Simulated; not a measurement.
Debugging a ladder of methods at one geometry of FGe2H5S, SMILES [F][GeH]([SH])[GeH3] (the DFT code, driven from Python).

Input file `fge2h5s.xyz`:
```text
8

F    -2.27890   -0.81480    0.60460
Ge   -0.76980    0.01160    0.76590
S    -1.04460    2.21280    0.54310
Ge    0.79490   -0.77030   -0.93500
H    -0.17320   -0.31610    2.14510
H     0.36970    2.44560    0.70970
H     0.15330   -0.45650   -2.32220
H     0.93870   -2.29640   -0.79060
```

The script, `run_methods.py`:
```python
# -*- coding: utf-8 -*-
from pathlib import Path

import dft as az
import numpy as np

molecule = az.Crystal.molecule_from_extxyz("fge2h5s.xyz")

calculation = molecule.calculation().basis(gaussian="def2-SVP")

print("functional    E (Ha)        dipole (D)   HOMO (eV)  LUMO (eV)")
for name in ["blyp", "hse06", "pbe0", "b3lyp", "lda", "revpbe"]:
    r = calculation.functional(name).forces().orbitals().run(threads=1, runs_dir="runs").report
    lines = Path(r["orbitals_path"]).read_text().splitlines()
    field_of = lambda key: [line.split("=")[1].strip() for line in lines if line.startswith(key)]
    orbitals = [(27.211386 * float(e), s, float(n)) for e, s, n in zip(field_of("Ene="), field_of("Spin="), field_of("Occup="))]
    homo = max(e for e, _, n in orbitals if n > 0.5)
    lumo = min(e for e, _, n in orbitals if n < 0.5)
    dipole = 4.803205 * np.linalg.norm(r["charge_distribution"]["dipole_moment_e_ang"])
    print(f"{name:10s} {r['free_energy_ev'] / 27.211386246:14.6f} {dipole:9.3f} {homo:11.3f} {lumo:10.3f}")
```

```console
$ python run_methods.py
functional    E (Ha)        dipole (D)   HOMO (eV)  LUMO (eV)
blyp         -4653.821747     2.222      -4.896     -1.041
hse06        -4652.967220     2.625      -5.175     -0.594
pbe0         -4652.977135     2.631      -5.183     -0.220
b3lyp        -4653.842385     2.506      -5.190     -0.458
lda          -4645.374258     2.376      -5.235     -1.391
revpbe       -4653.307684     2.306      -4.965     -1.065
```

No error stopped it. What is wrong with the input all the same?

The fault: an atom is missing. Mended:

```diff
--- fge2h5s.xyz
+++ fge2h5s.xyz
@@ -1 +1 @@
-8
+9
@@ -10,0 +11 @@
+H     2.09840   -0.06210   -0.73760
```

The mended script runs so:

```console
$ python run_methods.py
functional    E (Ha)        dipole (D)   HOMO (eV)  LUMO (eV)
blyp         -4654.450095     2.312      -5.782     -1.211
hse06        -4653.601159     2.680      -6.835     -0.801
pbe0         -4653.611489     2.688      -7.230     -0.423
b3lyp        -4654.479658     2.547      -6.944     -0.638
lda          -4645.999496     2.543      -6.051     -1.575
revpbe       -4653.940381     2.404      -5.967     -1.248
```

What to keep in mind:
- Total energies depend on the basis set; only differences at equal settings carry meaning.
- The geometry is a force-field or estimated start, not a minimum of this method, and the basis set is short of its limit. A lower total doesn't mark the better method: functionals have no common bound, and MP2 and coupled cluster aren't variational.
- b3lyp holds the VWN-RPA fit, as in Gaussian; the form of ORCA and Turbomole is b3lyp5.
- Levels such as HOMO and LUMO are orbital energies: with these approximate functionals they aren't the ionisation energy and electron affinity, and their gap isn't the fundamental gap.
- hse06 follows the composition of plane-wave codes, whose totals differ by tens of mHa, up to about 0.1 Ha, from the form usual in Gaussian-basis programs (wpbeh).
- Wall time of the script: 46 s on 1 thread of Arm Neoverse V1, with other jobs on the host, peak memory 0.4 GiB.
